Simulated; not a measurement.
**K3Pt: from a guess to a relaxed structure**

Aim: relax a trial structure of K3Pt and see where it ends.

Computed with an electronic-structure code (DFT PBE, scalar-relativistic, plane waves, PAW, unless a step's input says otherwise).

## Step 1: Starting point

It takes space group Pm-3m (No. 221, cubic). Conventional cell: a = 5.020 Å, b = 5.020 Å, c = 5.020 Å, α = 90.00°, β = 90.00°, γ = 90.00°. K (site symmetry 4/mmm) has 8 K at 3.55 Å and 4 Pt at 3.55 Å as nearest neighbours. Pt (site symmetry m-3m) is surrounded by 12 K at 3.55 Å.

Structure file:

```cif
data_structure
_symmetry_space_group_name_H-M 'P 1'
_symmetry_Int_Tables_number 1
_cell_length_a 5.0202
_cell_length_b 5.0202
_cell_length_c 5.0202
_cell_angle_alpha 90.000
_cell_angle_beta 90.000
_cell_angle_gamma 90.000
_cell_volume 126.52
loop_
_atom_site_label
_atom_site_type_symbol
_atom_site_fract_x
_atom_site_fract_y
_atom_site_fract_z
_atom_site_occupancy
K1 K 0.00000 0.50000 0.50000 1
K2 K 0.50000 0.00000 0.50000 1
K3 K 0.50000 0.50000 0.00000 1
Pt1 Pt 0.00000 0.00000 0.00000 1
```

Recipe of the guess: random cell by space group and Wyckoff sites (Pm-3m, No. 221). Lengths come from tabulated atomic sizes and are only a guess.

## Step 2: Probe: one point on a coarse mesh

input.yaml reads:

```yaml
crystal:
  lattice:
    - [5.02022284, 0.0, 0.0]
    - [0.0, 5.02022284, 0.0]
    - [0.0, 0.0, 5.02022284]
  atoms:
    - { symbol: K, position: [0.0, 0.5, 0.5] }
    - { symbol: K, position: [0.5, 0.0, 0.5] }
    - { symbol: K, position: [0.5, 0.5, 0.0] }
    - { symbol: Pt, position: [0.0, 0.0, 0.0] }
basis:
  ecutwfc: 420
kpoints:
  mp_grid: { grid: [4, 4, 4] }
hamiltonian:
  xc: pbe
scf:
  occupations: { method: gaussian, width: 0.1 }
  lower_state_search: "off"
output:
  forces: true
  stress: true
  eigenvalues: true
```

The run is started by

```bash
> dft run input.yaml --threads 1 --pin off --max-ram 2048MiB --backend cpu --events-out ev --progress --plain --runs-dir out
```

What it wrote (excerpt; [...] marks lines left out):

```text
[...]
SCF converged after 7 iterations
Free energy (F): -17135.544661 eV
[...]
E sigma→0 (E₀):  -17135.535023 eV
Entropy (-TS):   -0.019277 eV (-4.819 meV/atom)
Fermi energy:    7.088764 eV
[...]
--- Forces (eV/Å), atoms counted from 1 ---
  atom   1  K      0.00000000     0.00000000    -0.00000000
  atom   2  K     -0.00000000    -0.00000000     0.00000000
  atom   3  K     -0.00000000     0.00000000    -0.00000000
  atom   4  Pt    -0.00000000     0.00000000     0.00000000
[...]
--- Stress (GPa, compression-positive) ---
        1.753581       0.000000      -0.000000
        0.000000       1.753581       0.000000
        0.000000       0.000000       1.753581
  P = ⅓ Tr σ = 1.7536 GPa (17.536 kbar)
--- Band table (eV; the first three rows and the last of 10) ---
  k-point 0: bands = ["-89.4626", "-43.7229", "-43.7229", "-43.7229", "-24.6034", "-24.4712", "-24.4712", "-8.3907", "-8.3907", "-8.3907", "-7.9165", "-7.9165", "-7.9165", "-7.8074", "-7.8074", "-7.8074", "3.3146", "5.3096", "5.3096", "5.5875", "5.5875", "5.5875", "6.8552", "10.4113", [...]
[...]
```

It took 3.2 s on 1 thread of Arm Neoverse V1, shared host; peak memory 0.34 GiB.

Read-out: pressure 1.8 GPa, largest force 0.00 eV/Å, gap on this mesh none (metal). A guess like this is first relaxed loosely on the coarse mesh.

## Step 3: Coarse relaxation

Changes to input.yaml since step 2:

```diff
@@ -23 +23,6 @@
   eigenvalues: true
+relax:
+  adjacent_minimum: "off"
+  f_tol: 0.04
+  max_steps: 70
+  cell: { stress_tol: 0.4 }
```

The run is started by

```bash
> dft run input.yaml --threads 1 --pin off --max-ram 2048MiB --backend cpu --events-out ev --progress --plain --runs-dir out
```

What it wrote:

```text
Warning: RAYON_NUM_THREADS=1 ignored (pool sized by the plan → 1); use --threads N
Engine: dft, aarch64-unknown-linux-gnu
Pseudopotentials: kind: paw
Pseudopotential: K, paw, valence charge 9, recommended cutoff 420 eV (normal), K.paw
Pseudopotential: Pt, paw, valence charge 18, recommended cutoff 420 eV (normal), Pt.paw
Functional definition: PBE
  parameter kappa = 0.804
  parameter beta = 0.06672455060314922
  exchange = pbe_x(kappa = kappa, mu = beta*pi^2/3)
  correlation = pbe_c(beta = beta)
Crystal: 4 atoms, lattice volume = 126.523 Å³
Basis set: ecut = 420 eV, 2517 PW (Γ), exchange–correlation on 72×72×72 points (8 copies of the dense FFT grid, shifted against one another)
Bands: 27, of which v1, the nominal top of the filled ones, is band 23 counted from 1 (22 counted from 0)
Symmetry: 48 space group operations
Space group: Pm-3m (ITA 221), of the structure as read, at distance tolerance 5.0e-5 Å
k-points: 10 of 64
Non-local potential: K, projectors of the file, l = 0: 3, l = 1: 2, l = 2: 2
Non-local potential: Pt, projectors of the file, l = 0: 3, l = 1: 2, l = 2: 2, l = 3: 1
PAW form: soft (Blöchl's): semilocal exchange-correlation on the pseudo side does not see the compensation charge
PAW one-centre angular grid: K, 110 points (default); XC on 64 Gauss nodes
PAW one-centre angular grid: Pt, 590 points (default); XC on 64 Gauss nodes
Initial density: superposition of atomic densities (neutral atoms: chi_scale 0, normalization atom), corrected by the library's trained network
Initial wavefunctions: pseudopotential atomic-orbital guess
Functional: x = pbe(κ = 0.804, μ = 0.2195149727645171), c = pbe(β = 0.06672455060314922)
SCF iter   1: F=—  HF=-17135.543538 eV  |F-HF|=—  |Δ(HF+E_count)|=         —  Δρ=1.17e-3  dr2=1.51e-3  ethr=1.77e-3  ⟨swp⟩=5.6  Hψ=1107  notcnv=0
preconditioner: auto → Kerker (q_TF=auto, 2.296 Å⁻¹)  [metal: Δε(μ)=0.096 eV  Ē_g=11.435 eV  σ=0.100 eV  W_gap=0.48  n_scr=26 (ndim 8)  ℏωp=18.4 eV  f_vac=0.000  D(μ)=3.81/eV (n_scr^D=26)]
SCF iter   2: F=—  HF=-17135.544407 eV  |F-HF|=—  |Δ(HF+E_count)|=   8.70e-4  Δρ=6.78e-4  dr2=7.53e-4  ethr=3.36e-6  ⟨swp⟩=2.7  Hψ=579  notcnv=0
SCF iter   3: F=—  HF=-17135.544626 eV  |F-HF|=—  |Δ(HF+E_count)|=   2.19e-4  Δρ=2.38e-4  dr2=1.16e-4  ethr=1.67e-6  ⟨swp⟩=2.0  Hψ=410  notcnv=0
SCF iter   4: F=—  HF=-17135.544639 eV  |F-HF|=—  |Δ(HF+E_count)|=   1.24e-5  Δρ=1.74e-4  dr2=6.38e-5  ethr=2.57e-7  ⟨swp⟩=2.0  Hψ=331  notcnv=0
SCF iter   5: F=—  HF=-17135.544660 eV  |F-HF|=—  |Δ(HF+E_count)|=   2.08e-5  Δρ=4.19e-5  dr2=3.62e-6  ethr=1.42e-7  ⟨swp⟩=2.0  Hψ=329  notcnv=0
SCF iter   6: F=—  HF=-17135.544661 eV  |F-HF|=—  |Δ(HF+E_count)|=   1.53e-6  Δρ=1.26e-5  dr2=4.08e-7  ethr=8.03e-9  ⟨swp⟩=2.3  Hψ=363  notcnv=0
SCF iter   7: F=-17135.544661 eV  HF=-17135.544661 eV  |F-HF|=3.87e-8  |Δ(HF+E_count)|=   1.03e-7  Δρ=4.69e-6  dr2=7.46e-8  ethr=2.22e-10  ⟨swp⟩=5.6  Hψ=1072  notcnv=0
SCF 1 converged in 7 iterations: F = -17135.544661 eV  dr2 = 7.46e-8
relax step   1: F+E_penalty+E_count = -17135.54466119 eV  Δ(F+E_penalty+E_count) = +0.000e0 eV  max|allowed force component| = 2.229e-29 eV/Å  Δτ_max = 0.0000 Å  P = +1.754 GPa  Ω = 126.523 Å³  (7 SCF iters, dr2 threshold 1.00e-7 eV, accepted)
Crystal: 4 atoms, lattice volume = 132.611 Å³
Basis set: ecut = 420 eV, 2553 PW (Γ), exchange–correlation on 72×72×72 points (8 copies of the dense FFT grid, shifted against one another)
Initial density: handed on by an earlier stage of this run
Initial wavefunctions: those handed on with the density
iter 1 solved again at ethr=1.59e-4 eV; its pass at ethr=3.10e-3 eV (dr2=7.15e-2 eV) is discarded
SCF iter   1: F=—  HF=-17135.607999 eV  |F-HF|=—  |Δ(HF+E_count)|=         —  Δρ=4.83e-3  dr2=7.47e-2  ethr=1.59e-4  ⟨swp⟩=1.0  Hψ=1337  notcnv=0
preconditioner: auto → Kerker (q_TF=auto, 2.279 Å⁻¹)  [metal: Δε(μ)=0.057 eV  Ē_g=11.402 eV  σ=0.100 eV  W_gap=0.31  n_scr=26 (ndim 8)  ℏωp=18.0 eV  f_vac=0.000  D(μ)=4.38/eV (n_scr^D=26)]
SCF iter   2: F=—  HF=-17135.595754 eV  |F-HF|=—  |Δ(HF+E_count)|=   1.22e-2  Δρ=1.46e-3  dr2=2.54e-3  ethr=1.59e-4  ⟨swp⟩=2.0  Hψ=330  notcnv=0
SCF iter   3: F=—  HF=-17135.595429 eV  |F-HF|=—  |Δ(HF+E_count)|=   3.25e-4  Δρ=7.33e-4  dr2=1.18e-3  ethr=5.64e-6  ⟨swp⟩=1.0  Hψ=278  notcnv=0
SCF iter   4: F=—  HF=-17135.595188 eV  |F-HF|=—  |Δ(HF+E_count)|=   2.40e-4  Δρ=3.15e-4  dr2=3.00e-4  ethr=2.62e-6  ⟨swp⟩=1.7  Hψ=286  notcnv=0
SCF iter   5: F=—  HF=-17135.595117 eV  |F-HF|=—  |Δ(HF+E_count)|=   7.09e-5  Δρ=6.69e-5  dr2=1.46e-5  ethr=6.68e-7  ⟨swp⟩=2.0  Hψ=327  notcnv=0
SCF iter   6: F=-17135.595114 eV  HF=-17135.595114 eV  |F-HF|=1.14e-7  |Δ(HF+E_count)|=   3.17e-6  Δρ=1.38e-5  dr2=3.48e-7  ethr=8.89e-10  ⟨swp⟩=4.4  Hψ=1326  notcnv=0
SCF 2 converged in 6 iterations: F = -17135.595114 eV  dr2 = 3.48e-7
relax step   2: F+E_penalty+E_count = -17135.59511412 eV  Δ(F+E_penalty+E_count) = -5.045e-2 eV  max|allowed force component| = 8.891e-30 eV/Å  Δτ_max = 0.0000 Å  P = +0.952 GPa  Ω = 132.611 Å³  energy of the carried Pulay correction = -3.549e-4 eV  (6 SCF iters, dr2 threshold 4.00e-7 eV, accepted)
Crystal: 4 atoms, lattice volume = 140.642 Å³
Basis set: ecut = 420 eV, 2777 PW (Γ), exchange–correlation on 72×72×72 points (8 copies of the dense FFT grid, shifted against one another)
iter 1 solved again at ethr=2.70e-4 eV; its pass at ethr=3.10e-3 eV (dr2=1.21e-1 eV) is discarded
SCF iter   1: F=—  HF=-17135.642527 eV  |F-HF|=—  |Δ(HF+E_count)|=         —  Δρ=6.04e-3  dr2=1.27e-1  ethr=2.70e-4  ⟨swp⟩=1.0  Hψ=1350  notcnv=0
preconditioner: auto → Kerker (q_TF=auto, 2.256 Å⁻¹)  [metal: Δε(μ)=0.039 eV  Ē_g=11.342 eV  σ=0.100 eV  W_gap=0.21  n_scr=26 (ndim 8)  ℏωp=17.4 eV  f_vac=0.000  D(μ)=4.80/eV (n_scr^D=32)]
SCF iter   2: F=—  HF=-17135.622149 eV  |F-HF|=—  |Δ(HF+E_count)|=   2.04e-2  Δρ=1.90e-3  dr2=4.37e-3  ethr=2.70e-4  ⟨swp⟩=2.0  Hψ=340  notcnv=0
SCF iter   3: F=—  HF=-17135.621557 eV  |F-HF|=—  |Δ(HF+E_count)|=   5.92e-4  Δρ=9.05e-4  dr2=2.06e-3  ethr=9.72e-6  ⟨swp⟩=1.8  Hψ=420  notcnv=0
SCF iter   4: F=—  HF=-17135.621098 eV  |F-HF|=—  |Δ(HF+E_count)|=   4.59e-4  Δρ=3.19e-4  dr2=3.67e-4  ethr=4.57e-6  ⟨swp⟩=2.0  Hψ=297  notcnv=0
SCF iter   5: F=—  HF=-17135.620966 eV  |F-HF|=—  |Δ(HF+E_count)|=   1.32e-4  Δρ=6.20e-5  dr2=1.66e-5  ethr=8.15e-7  ⟨swp⟩=2.0  Hψ=327  notcnv=0
SCF iter   6: F=-17135.620962 eV  HF=-17135.620962 eV  |F-HF|=3.16e-9  |Δ(HF+E_count)|=   3.81e-6  Δρ=1.19e-5  dr2=3.25e-7  ethr=8.89e-10  ⟨swp⟩=4.3  Hψ=1311  notcnv=0
SCF 3 converged in 6 iterations: F = -17135.620962 eV  dr2 = 3.25e-7
relax step   3: F+E_penalty+E_count = -17135.62096195 eV  Δ(F+E_penalty+E_count) = -2.585e-2 eV  max|allowed force component| = 5.703e-30 eV/Å  Δτ_max = 0.0000 Å  P = +0.138 GPa  Ω = 140.642 Å³  energy of the carried Pulay correction = -7.985e-4 eV  (6 SCF iters, dr2 threshold 4.00e-7 eV, accepted)
Initial wavefunctions: pseudopotential atomic-orbital guess (no wavefunctions were taken with the density)
iter 1 solved again at ethr=2.83e-7 eV; its pass at ethr=3.10e-3 eV (dr2=1.28e-4 eV) is discarded
SCF iter   1: F=—  HF=-17135.621405 eV  |F-HF|=—  |Δ(HF+E_count)|=         —  Δρ=1.08e-4  dr2=2.23e-6  ethr=2.83e-7  ⟨swp⟩=3.0  Hψ=1785  notcnv=0
preconditioner: auto → Kerker (q_TF=auto, 2.256 Å⁻¹)  [metal: Δε(μ)=0.061 eV  Ē_g=11.303 eV  σ=0.100 eV  W_gap=0.32  n_scr=26 (ndim 8)  ℏωp=17.4 eV  f_vac=0.000  D(μ)=4.52/eV (n_scr^D=26)]
SCF iter   2: F=—  HF=-17135.621477 eV  |F-HF|=—  |Δ(HF+E_count)|=   7.14e-5  Δρ=5.43e-5  dr2=5.96e-7  ethr=4.96e-9  ⟨swp⟩=2.0  Hψ=495  notcnv=0
SCF iter   3: F=—  HF=-17135.621513 eV  |F-HF|=—  |Δ(HF+E_count)|=   3.62e-5  Δρ=1.03e-5  dr2=1.34e-7  ethr=1.32e-9  ⟨swp⟩=2.0  Hψ=492  notcnv=0
SCF iter   4: F=—  HF=-17135.621514 eV  |F-HF|=—  |Δ(HF+E_count)|=   7.41e-7  Δρ=2.87e-6  dr2=2.50e-8  ethr=2.98e-10  ⟨swp⟩=2.0  Hψ=328  notcnv=0
SCF iter   5: F=-17135.621514 eV  HF=-17135.621514 eV  |F-HF|=1.87e-9  |Δ(HF+E_count)|=   8.48e-9  Δρ=8.65e-7  dr2=2.37e-9  ethr=5.69e-12  ⟨swp⟩=3.0  Hψ=1025  notcnv=0
SCF 4 converged in 5 iterations: F = -17135.621514 eV  dr2 = 2.37e-9
relax step   4: F+E_penalty+E_count = -17135.62151373 eV  Δ(F+E_penalty+E_count) = -5.518e-4 eV  max|allowed force component| = 8.119e-30 eV/Å  Δτ_max = 0.0000 Å  P = +0.134 GPa  Ω = 140.642 Å³  stress off target by 1.34e-1 GPa  SCF on the basis re-selected at this cell (its energy is not comparable with the rows above)  (5 SCF iters)
basis re-selected at this cell: Δ(F+E_penalty+E_count) = -5.518e-4 eV, ΔP = -0.004 GPa vs the last step (what re-selecting the basis moved, of the pressure what is left beyond the Pulay correction that the steps carried, after the strain that the cell walked since its last selection, with what the two solves' SCF thresholds leave and, on support functions, any second-order correction that the steps lacked; it is no measure of the basis error at this ecutwfc). This SCF's stress stands 1.34e-1 GPa from its target on what of the cell is left free (relax.cell.stress_tol is 4.00e-1 GPa) and its largest allowed force component is 8.12e-30 eV/Å (relax.f_tol is 4.00e-2 eV/Å): within both
SCF converged after 5 iterations
Free energy (F): -17135.621514 eV
Harris-Foulkes:  -17135.621514 eV  (|F-HF|=1.87e-9)
Internal energy: -17135.598929 eV  (E = F + TS)
E sigma→0 (E₀):  -17135.610221 eV
Entropy (-TS):   -0.022585 eV (-5.646 meV/atom)
Fermi energy:    6.049925 eV
--- Per-component energies (eV) ---
  E_band       = -702.569154
  E_kinetic    = 1402.229528
  E_local      = -4645.798273  (includes V_loc(G=0)·N_el)
  E_nonlocal   = 241.247792
  E_hartree    = 1736.671698
  E_xc         = -665.577399
  E_vxc        = -794.930473  (∫ρ·V_xc dr)
  E_paw        = -11801.257943  (= ΣΔE_a)
  E_vpaw       = -378.661691  (= ΣTr[D̂ρ^β])
  E_aug_tail   = 0.000196  (compensation charges beyond the density's cutoff)
  E_ewald      = -3403.114526
  E_smearing   = -0.022585  (= −TS)
  E_closure    = -0.000000  (closes the sum)
  Σ components = -17135.621514   (vs F -17135.621514, Δ=0.00e0)
--- Forces (eV/Å), atoms counted from 1 ---
  atom   1  K     -0.00000000    -0.00000000     0.00000000
  atom   2  K      0.00000000     0.00000000     0.00000000
  atom   3  K     -0.00000000     0.00000000    -0.00000000
  atom   4  Pt    -0.00000000     0.00000000    -0.00000000
  max |Σ_I F_I| component: 5.39e-30 eV/Å
--- Stress (GPa, compression-positive) ---
        0.134368      -0.000000      -0.000000
       -0.000000       0.134368       0.000000
       -0.000000       0.000000       0.134368
  P = ⅓ Tr σ = 0.1344 GPa (1.344 kbar)
--- Band table (eV; the first three rows and the last of 10) ---
  k-point 0: bands = ["-90.2845", "-44.5442", "-44.5442", "-44.5442", "-25.5949", "-25.5062", "-25.5062", "-9.3201", "-9.3201", "-9.3201", "-8.9476", "-8.9476", "-8.9476", "-8.8738", "-8.8738", "-8.8738", "2.5797", "4.5896", "4.5896", "4.8244", "4.8244", "4.8244", "5.9708", "9.1531", "9.1531", "9.1531", "9.4072"]
  k-point 1: bands = ["-90.2845", "-44.5442", "-44.5442", "-44.5442", "-25.5835", "-25.5174", "-25.5061", "-9.2898", "-9.2898", "-9.2719", "-8.9635", "-8.9635", "-8.9542", "-8.9446", "-8.8909", "-8.8909", "2.9590", "4.6588", "4.7053", "4.8440", "4.8596", "4.8596", "5.9278", "7.7016", "8.7771", "8.7771", "9.6844"]
  k-point 2: bands = ["-90.2845", "-44.5442", "-44.5442", "-44.5442", "-25.5652", "-25.5356", "-25.5059", "-9.2524", "-9.2524", "-9.1833", "-9.0554", "-8.9921", "-8.9921", "-8.9607", "-8.9024", "-8.9024", "3.5393", "4.7282", "4.8639", "4.8965", "4.8965", "5.0438", "5.1140", "7.5109", "8.5290", "8.5290", "9.7106"]
  k-point 9: bands = ["-90.2845", "-44.5442", "-44.5442", "-44.5442", "-25.5349", "-25.5349", "-25.5349", "-9.5685", "-9.1907", "-9.1907", "-9.1907", "-8.9752", "-8.9752", "-8.8085", "-8.8085", "-8.8085", "4.1517", "4.6314", "4.6314", "4.6314", "5.0469", "5.0469", "7.7908", "7.7908", "7.7908", "7.9776", "8.2105"]
--- Relaxed structure (3 steps of the walk, 3 accepted, 1 SCFs on fresh bases) ---
  F+E_penalty+E_count = -17135.62151373 eV   max|allowed force component| = 8.119e-30 eV/Å   (the final SCF, on the basis selected at the relaxed cell)
  cell:  # Å, volume = 140.6421 Å³
    - [5.200420204970002, 2.367288889975977e-34, 1.0271626370065257e-33]
    - [2.367288889975977e-34, 5.200420204970003, -1.2839532962581572e-34]
    - [1.0271626370065257e-33, -1.2839532962581572e-34, 5.200420204970003]
  atoms:
    - { symbol: K, position: [-5.994286775596031e-36, 0.5, 0.5] }
    - { symbol: K, position: [0.5, -3.646524455219379e-36, 0.5] }
    - { symbol: K, position: [0.5, 0.5, -4.29590552254696e-36] }
    - { symbol: Pt, position: [-5.99428677563675e-36, 7.492858469100709e-37, 2.897238608264239e-36] }
```

It took 10 s on 1 thread of Arm Neoverse V1, shared host; peak memory 0.36 GiB.

Step by step:

```csv
step,energy from step 1 (eV/cell),largest force component (eV/Å),pressure (GPa),volume (Å³)
1,0.0000,0.0000,1.75,126.52
2,-0.0505,0.0000,0.95,132.61
3,-0.0763,0.0000,0.14,140.64
4,-0.0769,0.0000,0.13,140.64
```

Step 1 is the start. Step 4 repeats the geometry before it on a plane-wave basis chosen anew for that cell, so its energy need not be comparable with the rows above.

|  | before | after | change |
| --- | --- | --- | --- |
| a (Å) | 5.020 | 5.200 | +3.6 % |
| b (Å) | 5.020 | 5.200 | +3.6 % |
| c (Å) | 5.020 | 5.200 | +3.6 % |
| volume (Å³/atom) | 31.63 | 35.16 | +11.2 % |
| shortest distance (Å) | 3.550 | 3.677 | +3.6 % |
| space group (0.01 Å) | Pm-3m | Pm-3m | same |

Forces and stress were held to the start's 48 operations: a distortion of lower symmetry was not tested.

[end of part 1 of 2]
